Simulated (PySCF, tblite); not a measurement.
**C₅H₁₄GeSe: geometry, infrared bands and NMR shifts**

Aim: predict the infrared bands and NMR shifts of C₅H₁₄GeSe (`CC[Se][Ge]([CH3])([CH3])[CH3]`).

Computed with tblite 0.8.0 and PySCF 2.14.0, with density-fitted response routines of our own, on a single molecule in the gas phase. Atoms are numbered from 0 throughout.

**1. The molecule as given**

21 atoms, charge 0, multiplicity 1; geometry from: force field or distance geometry start.

Bonds of the start (Å): C0–C1 1.53, C1–Se2 1.95, Se2–Ge3 2.37, Ge3–C4 1.96, Ge3–C5 1.94, Ge3–C6 1.94, C0–H7 1.11, C0–H8 1.11, C0–H9 1.10, C1–H10 1.10, C1–H11 1.11, C4–H12 1.11, C4–H13 1.10, C4–H14 1.10, C5–H15 1.10, C5–H16 1.11, C5–H17 1.11, C6–H18 1.11, C6–H19 1.11, C6–H20 1.10.

**2. Optimising the geometry with GFN2-xTB**

The job: settings as JSON, then the geometry in Å.

```
{"job": {"kind": "relax", "xc": "GFN2-xTB", "basis": "xTB"}, "charge": 0, "multiplicity": 1}
C      3.400000    -0.434700    -0.841100
C      1.953000     0.006200    -0.588100
Se     0.972000    -1.459300     0.254500
Ge    -1.022500    -0.174500     0.357100
C     -2.415500    -1.270700     1.183100
C     -0.751900     1.403500     1.453500
C     -1.591200     0.348800    -1.420700
H      3.894300    -0.698800     0.119500
H      3.411100    -1.310400    -1.522400
H      3.949000     0.400300    -1.308100
H      1.474600     0.276900    -1.541400
H      1.955400     0.878700     0.099200
H     -2.105400    -1.568900     2.206000
H     -3.349000    -0.681900     1.232500
H     -2.585600    -2.165500     0.558800
H     -0.039800     2.089100     0.960300
H     -1.715500     1.926500     1.603300
H     -0.337300     1.101300     2.442500
H     -2.586100     0.837700    -1.348800
H     -0.854100     1.059600    -1.841300
H     -1.664400    -0.546800    -2.058800
```

The run is started by

```bash
$ OMP_NUM_THREADS=1 python probes_run.py task.json out
```

One launch serves the whole session: the jobs run in the order shown.

What it wrote:

```text
step      E/eV     max force
  0    -624.29092    1.156
  1    -624.40030    0.486
  2    -624.44038    0.292
  3    -624.45084    0.269
  4    -624.47653    0.249
  5    -624.48591    0.249
  6    -624.49734    0.283
  7    -624.50266    0.186
  8    -624.50623    0.144
  9    -624.50806    0.094
 10    -624.50911    0.064
 11    -624.50987    0.065
 12    -624.51092    0.093
 13    -624.51239    0.112
 14    -624.51415    0.099
 15    -624.51564    0.095
 16    -624.51660    0.084
 17    -624.51716    0.056
 18    -624.51747    0.048
 19    -624.51767    0.052
 20    -624.51780    0.042
 21    -624.51792    0.028
 22    -624.51803    0.023
 23    -624.51812    0.029
 24    -624.51825    0.042
 25    -624.51841    0.044
 26    -624.51861    0.036
 27    -624.51881    0.040
 28    -624.51901    0.037
 29    -624.51925    0.052
 30    -624.51956    0.050
 31    -624.51988    0.054
 32    -624.52013    0.050
 33    -624.52032    0.039
 34    -624.52049    0.037
 35    -624.52064    0.025
 36    -624.52073    0.021
 37    -624.52079    0.018
 38    -624.52084    0.024
 39    -624.52092    0.029
 40    -624.52102    0.040
 41    -624.52115    0.037
 42    -624.52127    0.032
 43    -624.52141    0.032
 44    -624.52156    0.036
 45    -624.52174    0.047
 46    -624.52190    0.035
 47    -624.52200    0.022
 48    -624.52206    0.013
 49    -624.52210    0.020
 50    -624.52215    0.021
 51    -624.52220    0.017
 52    -624.52223    0.014
 53    -624.52225    0.012
 54    -624.52226    0.010
 55    -624.52227    0.005
```

Along the way: (not every step is listed)

```
step  energy from step 0 (eV)  largest force (eV/Å)
   0                   0.0000                1.1556
   1                  -0.1094                0.4857
   2                  -0.1495                0.2921
   3                  -0.1599                0.2692
   4                  -0.1856                0.2486
   5                  -0.1950                0.2490
   6                  -0.2064                0.2835
   7                  -0.2117                0.1865
   8                  -0.2153                0.1441
  12                  -0.2200                0.0933
  16                  -0.2257                0.0844
  20                  -0.2269                0.0420
  24                  -0.2273                0.0423
  28                  -0.2281                0.0372
  32                  -0.2292                0.0498
  36                  -0.2298                0.0215
  40                  -0.2301                0.0397
  44                  -0.2306                0.0360
  48                  -0.2311                0.0129
  50                  -0.2312                0.0212
  51                  -0.2313                0.0172
  52                  -0.2313                0.0142
  53                  -0.2313                0.0122
  54                  -0.2313                0.0100
  55                  -0.2314                0.0054
```

Close pairs (by a distance rule), those that changed most:

```
  bond  before (Å)  after (Å)  change (Å)
Ge3–C6       1.939      1.997      +0.059
Ge3–C5       1.940      1.997      +0.057
C1–Se2       1.954      1.989      +0.034
Ge3–C4       1.956      1.988      +0.032
C5–H17       1.114      1.086      -0.028
C6–H18       1.111      1.085      -0.026
 C0–H7       1.112      1.088      -0.024
C4–H12       1.110      1.086      -0.024
```

The next job starts from the end point, and lists it.

**3. Harmonic vibrations with GFN2-xTB**

The job: settings as JSON, then the geometry in Å.

```
{"job": {"kind": "ir", "xc": "GFN2-xTB", "basis": "xTB"}, "charge": 0, "multiplicity": 1}
C      3.465709    -0.478600    -0.843046
C      2.052845     0.014131    -0.612119
Se     0.940781    -1.398218     0.238957
Ge    -1.084439    -0.138900     0.371233
C     -2.432866    -1.336614     1.206912
C     -0.783196     1.480577     1.500990
C     -1.656585     0.389501    -1.467965
H      3.930327    -0.758241     0.100387
H      3.463742    -1.350196    -1.494587
H      4.061570     0.304959    -1.308705
H      1.571113     0.277737    -1.554063
H      2.042218     0.875652     0.056131
H     -2.108402    -1.642785     2.197127
H     -3.385384    -0.822763     1.296846
H     -2.575147    -2.228778     0.604118
H     -0.111557     2.182775     1.015399
H     -1.729475     1.981078     1.679937
H     -0.355005     1.198931     2.458581
H     -2.643693     0.838817    -1.427094
H     -0.970901     1.109832    -1.904865
H     -1.700574    -0.481954    -2.114645
```

What it wrote:

```text
mode    cm-1     km/mol
  1      -7.2      2.00
  2      26.4      0.23
  3      76.1      0.33
  4      79.8      0.00
  5      92.2      0.33
  6      99.3      0.06
  7     125.0      1.70
  8     130.4      0.40
  9     148.1      4.19
 10     154.9      2.12
 11     159.9      3.88
 12     221.9      0.11
 13     224.5     21.98
 14     278.8      4.10
 15     515.2     32.03
 16     530.5      5.24
 17     562.8     54.90
 18     573.6     50.11
 19     702.6      0.01
 20     731.9     21.00
 21     736.5     27.15
 22     770.6      2.43
 23     791.4    292.65
 24     795.7     82.76
 25     798.7     83.95
 26     993.2      0.54
 27    1007.4      4.36
 28    1076.7      0.07
 29    1225.0      0.32
 30    1225.7     52.78
 31    1305.1      3.33
 32    1307.7      3.21
 33    1312.8      1.33
 34    1403.3      9.26
 35    1442.8      1.43
 36    1451.5      0.15
 37    1455.5      0.43
 38    1456.1      0.50
 39    1460.3      0.92
 40    1462.2      2.56
 41    1464.6      0.20
 42    1483.1      5.20
 43    1491.8      1.95
 44    2961.7     21.23
 45    2965.3     14.47
 46    3013.3     41.91
 47    3018.2      0.45
 48    3018.7      6.19
 49    3021.5     20.57
 50    3022.6      0.38
 51    3025.3     26.87
 52    3025.5     21.10
 53    3026.8     15.42
 54    3028.1     41.39
 55    3029.3      9.27
 56    3032.0     39.46
 57    3032.6     51.94
```

Which atoms move in the most intense modes:

```
cm⁻¹  km/mol                                   atoms
 563    54.9              C6 32 %, C5 32 %, Ge3 21 %
 574    50.1                       C4 50 %, Ge3 21 %
 791   292.6            H13 23 %, H16 12 %, H18 12 %
 796    82.8  H17 22 %, H20 22 %, H19 13 %, H15 13 %
 799    84.0             H12 25 %, H14 24 %, C4 13 %
1226    52.8             H11 36 %, H10 33 %, C1 17 %
3013    41.9                                 H9 92 %
3033    51.9    H7 34 %, H8 31 %, H18 12 %, H16 11 %
```

**4. Shielding tensors: PBE0/pcSseg-1**

Settings changed since step 3:

```diff
@@ -1,2 +1,2 @@
-{"job": {"kind": "ir", "xc": "GFN2-xTB", "basis": "xTB"}, "charge": 0, "multiplicity": 1}
+{"job": {"kind": "nmr", "xc": "PBE0", "basis": "pcSseg-1"}, "charge": 0, "multiplicity": 1}
 C      3.465709    -0.478600    -0.843046
```

With the program's defaults for keys left out, this is: GIAO PBE0/pcSseg-1 NMR shielding, non-relativistic, gas phase.

What it wrote:

```text
coarse grid: 75256 points
cycle   1  E = -4676.1517904605  dE = -1.501e+00  |g| = 1.178e+00  |ddm| = 4.122e+00
cycle   2  E = -4676.1146083503  dE =  3.718e-02  |g| = 1.113e+00  |ddm| = 1.186e+00
cycle   3  E = -4676.2678800035  dE = -1.533e-01  |g| = 1.743e-01  |ddm| = 7.829e-01
cycle   4  E = -4676.2722367898  dE = -4.357e-03  |g| = 3.875e-02  |ddm| = 1.708e-01
cycle   5  E = -4676.2725554012  dE = -3.186e-04  |g| = 1.354e-02  |ddm| = 4.932e-02
cycle   6  E = -4676.2726032965  dE = -4.790e-05  |g| = 1.674e-03  |ddm| = 1.288e-02
cycle   7  E = -4676.2726038751  dE = -5.786e-07  |g| = 7.278e-04  |ddm| = 2.112e-03
final grid: 157360 points
cycle   8  E = -4676.2725597550  dE =  2.542e-08  |g| = 1.021e-03  |ddm| = 3.110e-03
cycle   9  E = -4676.2725594861  dE =  2.689e-07  |g| = 1.479e-03  |ddm| = 2.541e-03
cycle  10  E = -4676.2725600315  dE = -5.455e-07  |g| = 1.063e-04  |ddm| = 1.479e-03
cycle  11  E = -4676.2725600335  dE = -1.939e-09  |g| = 1.540e-05  |ddm| = 9.740e-05
cycle  12  E = -4676.2725600336  dE = -7.731e-11  |g| = 4.691e-06  |ddm| = 1.658e-05
converged SCF energy = -4676.2725600336

GIAO shielding tensors (ppm)
atom      isotropic    diamagn.    paramagn.     s11        s22        s33       span
  0 C      168.754     244.486     -75.732    154.290    162.281    189.691     35.401
  1 C      161.825     251.938     -90.113    138.881    169.550    177.044     38.162
  2 Se    1846.276    3002.995   -1156.719   1611.354   1625.085   2302.390    691.036
  3 Ge    1267.245    2757.738   -1490.493   1196.920   1285.259   1319.555    122.635
  4 C      184.415     251.287     -66.873    177.292    180.437    195.516     18.223
  5 C      182.497     252.739     -70.242    167.701    184.466    195.326     27.625
  6 C      182.510     252.747     -70.237    167.772    184.444    195.314     27.542
  7 H       30.351      28.798       1.553     25.255     28.898     36.900     11.644
  8 H       30.350      28.794       1.556     25.257     28.891     36.902     11.645
  9 H       30.181      27.011       3.170     24.658     26.891     38.995     14.337
 10 H       29.111      34.404      -5.293     21.034     30.597     35.703     14.668
 11 H       29.110      34.414      -5.304     21.026     30.605     35.700     14.674
 12 H       31.172      30.483       0.690     25.726     28.739     39.052     13.326
 13 H       31.369      29.343       2.025     25.998     27.920     40.188     14.190
 14 H       31.172      30.488       0.684     25.725     28.745     39.047     13.323
 15 H       30.903      33.101      -2.199     25.515     29.477     37.715     12.200
 16 H       31.352      30.446       0.905     25.943     28.071     40.041     14.098
 17 H       31.239      31.595      -0.356     26.338     28.497     38.882     12.544
 18 H       31.353      30.452       0.901     25.947     28.071     40.040     14.094
 19 H       30.905      33.108      -2.204     25.515     29.479     37.720     12.205
 20 H       31.241      31.605      -0.364     26.342     28.497     38.882     12.541
```

Run time: 2.3 min. Hardware: 1 thread of Arm Neoverse N1, shared host; peak memory 1.1 GiB.

Shifts follow as δ = σ(reference) − σ, with reference shieldings (ppm) from runs at the same level and on the same kind of geometry: 1H TMS 31.72, 13C TMS 186.9, 77Se Me2Se 1758, 73Ge GeMe4 1331. The references are single molecules in the gas phase. Atoms listed in one row are averaged.

```
                             atoms                               environment  σ (ppm)  δ (ppm)
                                C1                      sp3 CH2 bonded to Se    161.8     25.1
                                C0                             methyl carbon    168.8     18.2
                        C4, C5, C6                methyl carbon bonded to Ge    183.1      3.8
                          H10, H11       hydrogen on an sp3 CH2 bonded to Se    29.11     2.61
                        H7, H8, H9               hydrogen on a methyl carbon    30.29     1.42
H12, H13, H14, H15, H16 and 4 more  hydrogen on a methyl carbon bonded to Ge    31.19     0.53
                               Se2                  selenium bonded to C, Ge     1846      -88
                               Ge3               germanium bonded to 3 C, Se     1267       64
```

The run also stored atomic charges by several schemes (e):

```
     atoms  Mulliken    IAO  Hirshfeld  ESP fit
        C0     -0.24  -0.42      -0.12    -0.29
        C1     -0.36  -0.34      -0.08    -0.01
       Se2     -0.35  -0.16      -0.10    -0.37
       Ge3      0.60   0.82       0.39     0.71
C4, C5, C6     -0.52  -0.68      -0.21    -0.59
```

Mayer bond orders: C0–C1 1.06, C1–Se2 1.00, Se2–Ge3 0.95, Ge3–C4 1.04, Ge3–C5 1.00, Ge3–C6 1.00.

Orbitals, density, ELF and potential are computed afterwards from the orbital file.

Frontier orbitals at PBE0/pcSseg-1, with the share of their density that lies nearest to each atom:

```
orbital  energy (eV)                      lies on
   HOMO        -6.06                     Se2 81 %
   LUMO         0.34  Se2 35 %; Ge3 13 %; C1 12 %
```

ELF in a plane through or near 5 of the atoms.

Ten even steps from ' ' (0.00) to '@' (1.00):
```
                                                        
                                                        
                                                        
                            --@@%%--                    
                          ..%%@@@@%%..                  
                          ..%%@@@@##..                  
                  ++**      --%%%%==::                  
                ::@@@@==    --##%%**::                  
      ::**##==..--@@@@**    --####++::                  
      %%@@@@@@==++==##==  ..::::--..::    ....          
      %%@@@@@@==++==##==  ..::::--..::    ....          
      ::**##==..--@@@@**    --####**::                  
          ..    ::@@@@==    --##%%++::                  
                  ++++      --%%%%==::                  
                          ..%%@@@@##..                  
                          ..%%@@@@%%..                  
                            --@@%%--                    
                                                        
                                                        
                                                        
```
The map spans 13.7 Å across and 10.3 Å up, centred on the molecule. Atoms in the plane (x, y in Å): H9 (-4.3, 0.0), H10 (-1.9, -0.9), H11 (-1.9, 0.9), H17 (1.0, 2.5), H20 (1.0, -2.5).

log10 of the density (e/Å³) in the same plane.

Ten even steps from ' ' (-4.0) to '@' (0.6):
```
                                                        
                              ....                      
                          ..::----::..                  
                        ..--==++++==--::..              
                  ......::==**####**++--::              
          ......::::::::--++**%%@@##++==--..            
      ..::------==++++====++**%%%%##**==--..            
    ..--==++++++**####**++++**%%%%##**++==::..          
    ::==++******##%%%%##++**##%%%%##**++==--::..        
  ..--++##%%%%##%%@@@@##****##@@@@%%**++++==--::        
  ..--++##%%%%##%%@@@@##****##@@@@%%**++++==--::        
    ::==++******##%%%%##++**##%%%%##**++==--::..        
    ..--==++++++**####**++++**%%%%##**++==::::          
      ..::------==++++====++**%%%%##**==--..            
          ......::::::::--++**%%@@##++==--..            
                  ......::==**####**++--::              
                        ..--==++++==--::..              
                          ..::----::..                  
                              ....                      
                                                        
```
The map spans 13.7 Å across and 10.3 Å up, centred on the molecule. Atoms in the plane (x, y in Å): H9 (-4.3, 0.0), H10 (-1.9, -0.9), H11 (-1.9, 0.9), H17 (1.0, 2.5), H20 (1.0, -2.5).

On the surface of density 0.002 e/bohr³ the electrostatic potential runs from -1.14 V near Se2 to 0.75 V near H13.

**5. Summary of results**

```
                                                               quantity                 value
                              strongest single infrared mode (GFN2-xTB)  791 cm⁻¹, 293 km/mol
                                           zero-point energy (GFN2-xTB)        108.0 kcal/mol
13C shifts against TMS (PBE0/pcSseg-1, means over atoms taken as alike)   25.1, 18.2, 3.8 ppm
 1H shifts against TMS (PBE0/pcSseg-1, means over atoms taken as alike)  2.61, 1.42, 0.53 ppm
                              77Se shifts against Me2Se (PBE0/pcSseg-1)               -88 ppm
                              73Ge shifts against GeMe4 (PBE0/pcSseg-1)                64 ppm
                                  surface potential, least and greatest    -1.14 V and 0.75 V
```

Over 55 steps the energy fell by 0.231 eV; of the close pairs, Ge3–C6 changed most, 1.939 to 1.997 Å. The lowest mode is slightly imaginary (7i cm⁻¹), a soft motion within the noise of the Hessian, so the minimum is not strictly shown. The strongest single mode, at 791 cm⁻¹, has its largest shares on H13, H16 and H18 (the list is cut at 3 atoms). GFN2-xTB is a fitted tight-binding method: band positions and strengths are rough. Its intensities can rank the bands wrongly. At PBE0/pcSseg-1: Shielding is most anisotropic at Se2 (span 691 ppm, paramagnetic term -1157 ppm). Spin-orbit coupling is left out, which matters for shieldings and couplings at and beside the heavy atoms.
